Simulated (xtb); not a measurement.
**GFN0-xTB run of CH8FGeSi2 (SMILES F[CH2][GeH][SiH2][SiH3])**

Aim: the energy change on altering one bond length of CH8FGeSi2 at GFN0-xTB, from 2 runs. 

The calculation is run with xtb 6.7.1.

16 further runs of the same task are left out: 16 set aside as unsound or not needed.

## Step 1: Starting point

CH8FGeSi2 has 13 atoms, charge 0, and is taken as a doublet. SMILES: `F[CH2][GeH][SiH2][SiH3]`. Geometry: a GFN2-xTB relaxation, a rough one for these elements and not checked as a minimum. This is one conformer, not always the lowest.

Bond lengths: F1–C2 1.393 Å, C2–Ge3 2.047 Å, Ge3–Si4 2.436 Å, Si4–Si5 2.328 Å, C2–H6 1.093 Å, C2–H7 1.091 Å, Ge3–H8 1.583 Å, Si4–H9 1.470 Å, Si4–H10 1.475 Å, Si5–H11 1.460 Å, Si5–H12 1.467 Å, Si5–H13 1.467 Å. Some angles: F1–C2–Ge3 105.3°, C2–Ge3–Si4 102.1°, Ge3–Si4–Si5 111.8°, F1–C2–H6 106.2°, F1–C2–H7 106.7°, Ge3–C2–H6 114.5°, Ge3–C2–H7 114.4°, C2–Ge3–H8 93.9°, Si4–Ge3–H8 100.4°, Ge3–Si4–H9 109.4°.

## Step 2: Energy and forces at GFN0-xTB

.CHRG

```
0
```

.UHF

```
1
```

struc.tmol

```
$coord
     -2.264099767175      0.089856477226      2.810873124075  f
      0.042518837804     -0.475833038181      3.946863086632  c
      1.764475077086     -2.995385982883      1.568642758791  ge
      0.570319344412     -1.381711050543     -2.573051091290  si
     -0.298973570177      2.928640856161     -2.456700653797  si
      1.036760443753      1.322014602266      4.157888802969  h
     -0.387507239116     -1.228794412538      5.817162826697  h
     -0.326601366119     -5.100125145969      1.950613100361  h
     -1.501311816970     -2.922480348995     -3.599947164673  h
      2.715763208222     -1.997402719207     -4.241263519588  h
     -2.925409424488      3.478059829635     -1.811359182238  h
      1.347507007687      4.221610367891     -0.638614046556  h
      0.226559265081      4.061512770613     -4.931089144121  h
$end
```

On the command line:

```bash
xtb struc.tmol --gfn0 --json --grad > xtb.out 2> xtb.err
```

The program printed, cut to the lines that bear on the results:

```text
* xtb version 6.7.1
[...]
[WARNING] Please study the warnings concerning your input carefully
-1- prog_main_parseArguments: The use of '--gfn0' is discouraged, please use '--gfn 0' next time
########################################################################
[...]
          :  # basis functions                  54          :
[...]
          :  # electrons                        31          :
[...]
 Zeroth order Hamiltonian       ...        0 min,  0.001 sec (  9.866%)
[...]
         ::                     SUMMARY                     ::
         :::::::::::::::::::::::::::::::::::::::::::::::::::::
         :: total energy             -16.095668922630 Eh    ::
         :: gradient norm              0.027902968313 Eh/a0 ::
         :: HOMO-LUMO gap              2.676560831407 eV    ::
         ::.................................................::
         :: H0 energy                -16.074641413799 Eh    ::
         :: repulsion energy           0.124745830090 Eh    ::
         :: electrostat energy        -0.129019134318 Eh    ::
         :: -> Gsolv                   0.000000000000 Eh    ::
         ::    -> Gsasa                0.000000000000 Eh    ::
         ::    -> Gshift               0.000000000000 Eh    ::
         :: dispersion energy         -0.003860849053 Eh    ::
         :: short-range corr.         -0.012893355549 Eh    ::
         :: add. restraining           0.000000000000 Eh    ::
         :: total charge               0.000000000000 e     ::
         :::::::::::::::::::::::::::::::::::::::::::::::::::::
[...]
        16        1.0000           -0.3571513              -9.7186 (HOMO)
        17                         -0.2587895              -7.0420 (LUMO)
[...]
     #   Z          covCN         q      C6AA      α(0)
     1   9 f        0.795    -0.239    11.690     3.938
     2   6 c        3.498    -0.301    31.747     8.421
     3  32 ge       2.690     0.453   222.912    28.925
     4  14 si       3.671     0.272   145.629    22.319
     5  14 si       3.691     0.380   141.608    22.000
     6   1 h        0.924     0.084     1.942     2.179
     7   1 h        0.924     0.101     1.777     2.085
     8   1 h        0.908    -0.133     6.900     4.109
     9   1 h        0.916    -0.117     6.218     3.900
    10   1 h        0.915    -0.143     7.339     4.237
    11   1 h        0.919    -0.103     5.682     3.728
    12   1 h        0.917    -0.126     6.572     4.009
    13   1 h        0.917    -0.127     6.628     4.027
[...]
     #   Z sym  total        # sym  WBO       # sym  WBO       # sym  WBO
 ---------------------------------------------------------------------------
     1   9 f    1.063 --     2 c    0.878
     2   6 c    3.811 --     3 ge   0.991     6 h    0.940     7 h    0.939
                             1 f    0.878
     3  32 ge   3.325 --     2 c    0.991     4 si   0.950     8 h    0.907
                             5 si   0.166
     4  14 si   3.648 --     3 ge   0.950     5 si   0.835    10 h    0.821
                             9 h    0.821
     5  14 si   3.675 --    11 h    0.861    13 h    0.858    12 h    0.857
                             4 si   0.835     3 ge   0.166
     6   1 h    1.005 --     2 c    0.940
     7   1 h    1.006 --     2 c    0.939
     8   1 h    0.970 --     3 ge   0.907
     9   1 h    0.924 --     4 si   0.821
[...]
          | TOTAL ENERGY              -16.095668922630 Eh   |
          | GRADIENT NORM               0.027902968313 Eh/α |
          | HOMO-LUMO GAP               2.676560831407 eV   |
           -------------------------------------------------
[...]
```

Standard error:

```text
normal termination of xtb
```

Run time: 0.042 s. Hardware: 1 thread of Intel Xeon Platinum 8259CL at 2.50GHz (Skylake/Cascade Lake), shared host.

## Step 3: The distorted shape, same level

in.coord

```
$coord angs
    -1.3684280     0.0964270     1.6198830  F
    -0.1478180    -0.2029230     2.2210230  C
     0.7634020    -1.5362130     0.9625230  Ge
     0.1314820    -0.6822930    -1.2291670  Si
    -0.3285280     1.5986470    -1.1675970  Si
     0.3783120     0.7484570     2.3326930  H
    -0.3753780    -0.6013730     3.2107430  H
    -0.3431480    -2.6499930     1.1646530  H
    -0.9647780    -1.4976330    -1.7725770  H
     1.4371200    -1.0569800    -2.2443800  H
    -1.7183780     1.8893870    -0.8260970  H
     0.5427520     2.2828570    -0.2055070  H
    -0.0504280     2.1981370    -2.4769870  H
$end
```

On the command line:

```bash
xtb in.coord --json --chrg 0 -u 1 --grad --gfn 0 > in.out 2> xtb.err
```

The program printed, cut to the lines that bear on the results:

```text
* xtb version 6.7.1
[...]
          :  # basis functions                  54          :
[...]
          :  # electrons                        31          :
[...]
 Zeroth order Hamiltonian       ...        0 min,  0.001 sec (  9.724%)
[...]
         ::                     SUMMARY                     ::
         :::::::::::::::::::::::::::::::::::::::::::::::::::::
         :: total energy             -16.087806819926 Eh    ::
         :: gradient norm              0.046309342301 Eh/a0 ::
         :: HOMO-LUMO gap              2.449077600250 eV    ::
         ::.................................................::
         :: H0 energy                -16.059759986992 Eh    ::
         :: repulsion energy           0.116995736529 Eh    ::
         :: electrostat energy        -0.128270085725 Eh    ::
         :: -> Gsolv                   0.000000000000 Eh    ::
         ::    -> Gsasa                0.000000000000 Eh    ::
         ::    -> Gshift               0.000000000000 Eh    ::
         :: dispersion energy         -0.003879128190 Eh    ::
         :: short-range corr.         -0.012893355549 Eh    ::
         :: add. restraining           0.000000000000 Eh    ::
         :: total charge              -0.000000000000 e     ::
         :::::::::::::::::::::::::::::::::::::::::::::::::::::
[...]
        16        1.0000           -0.3572567              -9.7215 (HOMO)
        17                         -0.2672548              -7.2724 (LUMO)
[...]
          | TOTAL ENERGY              -16.087806819926 Eh   |
          | GRADIENT NORM               0.046309342301 Eh/α |
          | HOMO-LUMO GAP               2.449077600250 eV   |
           -------------------------------------------------
[...]
```

Standard error:

```text
normal termination of xtb
```

It took 0.042 s on 1 thread of Intel Xeon Platinum 8259CL at 2.50GHz (Skylake/Cascade Lake), shared host.

## Step 4: Outcome

At GFN0-xTB:

| quantity | value |
| --- | --- |
| first shape: total energy | -16.09567 Eh |
| first shape: dipole moment | 4.50 D |
| first shape: HOMO energy (partly filled) | -9.72 eV |
| first shape: LUMO energy | -7.04 eV |
| first shape: dispersion energy | -10.14 kJ/mol |
| first shape: largest force on an atom | 0.939 eV/Å |
| first shape: mean polarisability (D4 model) | 113.9 bohr³ |
| distorted shape: total energy | -16.08781 Eh |
| distorted shape: dipole moment | 4.32 D |
| distorted shape: HOMO energy (partly filled) | -9.72 eV |
| distorted shape: LUMO energy | -7.27 eV |
| distorted shape: dispersion energy | -10.18 kJ/mol |
| distorted shape: largest force on an atom | 1.543 eV/Å |
| distorted shape: mean polarisability (D4 model) | 114.6 bohr³ |
| energy change with the Si4–H10 bond stretched from 1.475 to 1.696 Å | 0.214 eV |

What this shows: With the Si4–H10 bond stretched from 1.475 to 1.696 Å the energy rises by 0.21 eV (20.6 kJ/mol). The first shape isn't relaxed at this level, so the change isn't measured from a minimum. The largest force (first shape) is 0.94 eV/Å: the shape isn't a stationary point for this species at this level.
